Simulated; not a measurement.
# PrAs3Au2: one candidate of a structure search

The task: take a trial cell of PrAs3Au2 to zero force and stress.

Method: DFT PBE, scalar-relativistic, plane waves, PAW; 4f electrons in the core of a trivalent norm-conserving potential.

### Step 1. The system as given

Symmetry: P6/mmm, No. 191, hexagonal system. Conventional cell: a = 4.469 Å, b = 4.469 Å, c = 9.599 Å, α = 90.00°, β = 90.00°, γ = 120.00°. Around Pr (site symmetry 6/mmm) lie 6 Au at 2.58 Å. As (site symmetry 6/mmm) is surrounded by 2 As at 1.74 Å. As (site symmetry 6mm) is surrounded by 1 As at 1.74 Å. Au (site symmetry -6m2) is surrounded by 3 Au at 2.58 Å and 3 Pr at 2.58 Å.

Structure file:

```
Pr As Au
1.0
     4.46916    0.00000    0.00000
    -2.23458    3.87041    0.00000
     0.00000    0.00000    9.59856
Pr As Au
1 3 2
Direct
  0.00000 0.00000 0.50000
  0.00000 0.00000 0.00000
  0.00000 0.00000 0.81850
  0.00000 0.00000 0.18150
  0.33333 0.66667 0.50000
  0.66667 0.33333 0.50000
```

The cell is invented: random cell by space group and Wyckoff sites (P6/mmm, No. 191). Lengths come from tabulated atomic sizes and are only a guess.

### Step 2. Probe: one point on a coarse mesh

input.yaml

```yaml
crystal:
  lattice:
    - [4.46916472, 0.0, 0.0]
    - [-2.23458236, 3.87041018, 0.0]
    - [0.0, 0.0, 9.59855952]
  atoms:
    - { symbol: Pr, position: [0.0, 0.0, 0.5] }
    - { symbol: As, position: [0.0, 0.0, 0.0] }
    - { symbol: As, position: [0.0, 0.0, 0.81850283] }
    - { symbol: As, position: [0.0, 0.0, 0.18149717] }
    - { symbol: Au, position: [0.33333333, 0.66666667, 0.5] }
    - { symbol: Au, position: [0.66666667, 0.33333333, 0.5] }
basis:
  ecutwfc: 660
kpoints:
  mp_grid: { grid: [6, 6, 2] }
hamiltonian:
  xc: pbe
  pseudopotentials:
    kind: paw
    paw: { Pr: "pseudopotentials/pbe/nc/lanthanide_3plus/Pr.nc.paw" }
scf:
  occupations: { method: gaussian, width: 0.1 }
  lower_state_search: "off"
output:
  forces: true
  stress: true
  eigenvalues: true
```

Started as:

```console
dft run input.yaml --threads 1 --pin off --max-ram 2560MiB --backend cpu --events-out ev --progress --plain --runs-dir out
```

What it wrote (excerpt; [...] marks lines left out):

```text
Warning: RAYON_NUM_THREADS=1 ignored (pool sized by the plan → 1); use --threads N
Pr: read from a norm-conserving record beside PAW files; such a site has no one-centre terms, and under a hybrid no exact exchange with its core (scaled_semilocal), whatever hamiltonian.pseudopotentials.frozen_core_exchange says
[...]
Pseudopotentials: kind: paw
Pseudopotential: Pr, nc, valence charge 11, recommended cutoff 653.07327 eV (normal), <dir>
Pseudopotential: As, paw, valence charge 15, recommended cutoff 420 eV (normal), As.paw
Pseudopotential: Au, paw, valence charge 19, recommended cutoff 420 eV (normal), Au.paw
Functional definition: PBE
[...]
Crystal: 6 atoms, lattice volume = 166.031 Å³
[...]
SCF converged after 10 iterations
Free energy (F): -41855.643045 eV
[...]
E sigma→0 (E₀):  -41855.629956 eV
Entropy (-TS):   -0.026178 eV (-4.363 meV/atom)
Fermi energy:    9.129128 eV
[...]
--- Forces (eV/Å), atoms counted from 1 ---
  atom   1  Pr     0.00000000     0.00000000     0.00000000
  atom   2  As     0.00000000     0.00000000     0.00000000
  atom   3  As     0.00000000    -0.00000000   -22.28844149
  atom   4  As     0.00000000    -0.00000000    22.28844149
  atom   5  Au    -0.00000000     0.00000000     0.00000000
  atom   6  Au    -0.00000000    -0.00000000     0.00000000
[...]
--- Stress (GPa, compression-positive) ---
       37.610552       0.000000       0.000000
        0.000000      37.610552       0.000000
        0.000000       0.000000      73.919284
  P = ⅓ Tr σ = 49.7135 GPa (497.135 kbar)
--- Band table (eV; the first three rows and the last of 14) ---
[...]
```

Wall time 21 s (1 thread of Intel Xeon at 2.70GHz, shared host); peak memory 0.61 GiB.

From the probe: pressure 49.7 GPa, largest force 22.29 eV/Å, gap on this mesh none (metal). A cheap, loose relaxation comes first.

[end of part 1 of 4]
